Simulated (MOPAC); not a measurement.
# PM6-D3H4X run of CH3CdI (CdMeI)

What is the electrostatic solvation energy at fixed shape (COSMO, dmso) of CH3CdI (CdMeI) at PM6-D3H4X? 

The results are computed with MOPAC 23.2.5.

## (1) The structure to begin with

The species is CH3CdI (6 atoms), meant as a singlet with charge 0. As SMILES, `[CH3][Cd][I]`. Geometry: a GFN2-xTB relaxation, a rough one for these elements and not checked as a minimum.

Bond lengths: Cd1–C2 2.151 Å, Cd1–I6 2.703 Å, C2–H3 1.087 Å, C2–H4 1.087 Å, C2–H5 1.088 Å. Angles: C2–Cd1–I6 178.6°, Cd1–C2–H3 111.0°, Cd1–C2–H4 110.6°, Cd1–C2–H5 111.1°, H3–C2–H4 108.1°, H3–C2–H5 108.0°, H4–C2–H5 108.0°.

## (2) Energy and forces at PM6-D3H4X

The input, calc.mop:

```
PM6-D3H4X PRECISE PL GRADIENTS 1SCF SINGLET AUX(PRECISION=6) T=10M THREADS=1
PM6-D3H4X gradient

Cd
C 1 r2
H 2 r3 1 a3
H 2 r4 3 a4 1 d4
H 2 r5 4 a5 3 d5
I 1 r6 4 a6 2 d6

r2 2.151399
r3 1.087450
a3 110.952320
r4 1.087226
a4 108.096560
d4 121.413940
r5 1.087732
a5 108.014150
d5 -116.594900
r6 2.703405
a6 157.561290
d6 -176.660980
```

Launch:

```
$ mopac calc.mop
```

calc.out:

```text
MOPAC v23.2.5
PM6-D3H4X CALCULATION RESULTS
[...]
           Empirical Formula: C H3 Cd I  =     6 atoms
      MOLECULAR POINT GROUP   :   Cs
[...]
     SCF FIELD WAS ACHIEVED
[...]
          FINAL HEAT OF FORMATION =         16.24758 KCAL/MOL =      67.97989 KJ/MOL
          COSMO AREA              =        122.49 SQUARE ANGSTROMS
          COSMO VOLUME            =        103.25 CUBIC ANGSTROMS
          GRADIENT NORM           =         23.34635          =       9.53111 PER ATOM
          IONIZATION POTENTIAL    =          9.116056 EV
          HOMO LUMO ENERGIES (EV) =         -9.116  0.406
          NO. OF FILLED LEVELS    =          8
          MOLECULAR WEIGHT        =        254.3492         POINT GROUP:  Cs
[...]
                             CARTESIAN COORDINATES
   1   Cd        0.000000000     0.000000000     0.000000000
   2    C        2.151399000     0.000000000     0.000000000
   3    H        2.540261252     1.015545987     0.000000000
   4    H        2.533669072    -0.507999533    -0.881967370
   5    H        2.542897915    -0.509367652     0.877743754
   6    I       -2.702626214    -0.064285358     0.008805287
           Empirical Formula: C H3 Cd I  =     6 atoms
      MOLECULAR POINT GROUP   :   Cs
[...]
              NET ATOMIC CHARGES AND DIPOLE CONTRIBUTIONS
  ATOM NO.   TYPE          CHARGE      No. of ELECS.   s-Pop       p-Pop       d-Pop
    1         Cd           0.876476        1.1235     0.81641     0.30712
    2          C          -0.920033        4.9200     1.04462     3.87541
    3          H           0.166566        0.8334     0.83343
    4          H           0.166653        0.8333     0.83335
    5          H           0.166881        0.8331     0.83312
    6          I          -0.456543        7.4565     1.93442     5.52127     0.00085
 DIPOLE           X         Y         Z       TOTAL
 POINT-CHG.     2.518     0.139    -0.022     2.522
 HYBRID        -0.077     0.014    -0.007     0.079
 SUM            2.441     0.152    -0.028     2.446
[...]
 * JOB ENDED NORMALLY *
[...]
```

Run time: 0.04 s. Hardware: 1 thread of Arm Neoverse N1, shared host.

## (3) Energy and forces at PM6-D3H4X (COSMO dmso)

The input, ch3cdi.mop:

```
EPS=46.8 PRECISE PL SINGLET 1SCF GRADIENTS PM6-D3H4X THREADS=1 AUX(PRECISION=6)
CH3CdI gradient

Cd
C 1 r2
H 2 r3 1 a3
H 2 r4 3 a4 1 d4
H 2 r5 4 a5 3 d5
I 1 r6 4 a6 2 d6

r2 2.151399
r3 1.087450
a3 110.952320
r4 1.087226
a4 108.096560
d4 121.413940
r5 1.087732
a5 108.014150
d5 -116.594900
r6 2.703405
a6 157.561290
d6 -176.660980
```

Launch:

```
$ mopac ch3cdi.mop
```

ch3cdi.out:

```text
MOPAC v23.2.5
PM6-D3H4X CALCULATION RESULTS
[...]
           Empirical Formula: C H3 Cd I  =     6 atoms
      MOLECULAR POINT GROUP   :   Cs
[...]
     SCF FIELD WAS ACHIEVED
[...]
          FINAL HEAT OF FORMATION =         -6.56670 KCAL/MOL =     -27.47506 KJ/MOL
          VAN DER WAALS AREA      =        122.49 SQUARE ANGSTROMS
          DIELECTRIC ENERGY       =         -1.17455 EV
          COSMO AREA              =        122.49 SQUARE ANGSTROMS
          COSMO VOLUME            =        103.25 CUBIC ANGSTROMS
          GRADIENT NORM           =         22.35564          =       9.12665 PER ATOM
          IONIZATION POTENTIAL    =          8.564933 EV
          HOMO LUMO ENERGIES (EV) =         -8.565  1.843
          NO. OF FILLED LEVELS    =          8
          MOLECULAR WEIGHT        =        254.3492         POINT GROUP:  Cs
[...]
                             CARTESIAN COORDINATES
   1   Cd        0.000000000     0.000000000     0.000000000
   2    C        2.151399000     0.000000000     0.000000000
   3    H        2.540261252     1.015545987     0.000000000
   4    H        2.533669072    -0.507999533    -0.881967370
   5    H        2.542897915    -0.509367652     0.877743754
   6    I       -2.702626214    -0.064285358     0.008805287
           Empirical Formula: C H3 Cd I  =     6 atoms
      MOLECULAR POINT GROUP   :   Cs
[...]
              NET ATOMIC CHARGES AND DIPOLE CONTRIBUTIONS
  ATOM NO.   TYPE          CHARGE      No. of ELECS.   s-Pop       p-Pop       d-Pop
    1         Cd           1.080953        0.9190     0.66921     0.24984
    2          C          -0.951675        4.9517     1.04669     3.90498
    3          H           0.152542        0.8475     0.84746
    4          H           0.152432        0.8476     0.84757
    5          H           0.152325        0.8477     0.84768
    6          I          -0.586577        7.5866     1.93358     5.65213     0.00087
 DIPOLE           X         Y         Z       TOTAL
 POINT-CHG.     3.357     0.181    -0.028     3.362
 HYBRID        -0.188     0.007    -0.004     0.188
 SUM            3.170     0.187    -0.032     3.175
[...]
 * JOB ENDED NORMALLY *
[...]
```

It took 0.04 s on 1 thread of Arm Neoverse N1, shared host.

## (4) Summary of results

Level: PM6-D3H4X.

| quantity | value |
| --- | --- |
| gas phase: dipole moment | 2.45 D |
| gas phase: HOMO energy | -9.12 eV |
| gas phase: LUMO energy | 0.41 eV |
| gas phase: HOMO–LUMO gap | 9.52 eV |
| gas phase: heat of formation | 16.2 kcal/mol |
| COSMO, dmso: dipole moment | 3.18 D |
| COSMO, dmso: HOMO energy | -8.56 eV |
| COSMO, dmso: LUMO energy | 1.84 eV |
| COSMO, dmso: HOMO–LUMO gap | 10.41 eV |
| COSMO, dmso: heat of formation | -6.6 kcal/mol |
| energy change from gas to solvent at fixed shape | -0.989 eV |

What this shows: The solvent model (COSMO, dmso) lowers the energy by 0.99 eV (−22.8 kcal/mol) at the same shape. It holds the electrostatic part alone, without cavity or dispersion terms.
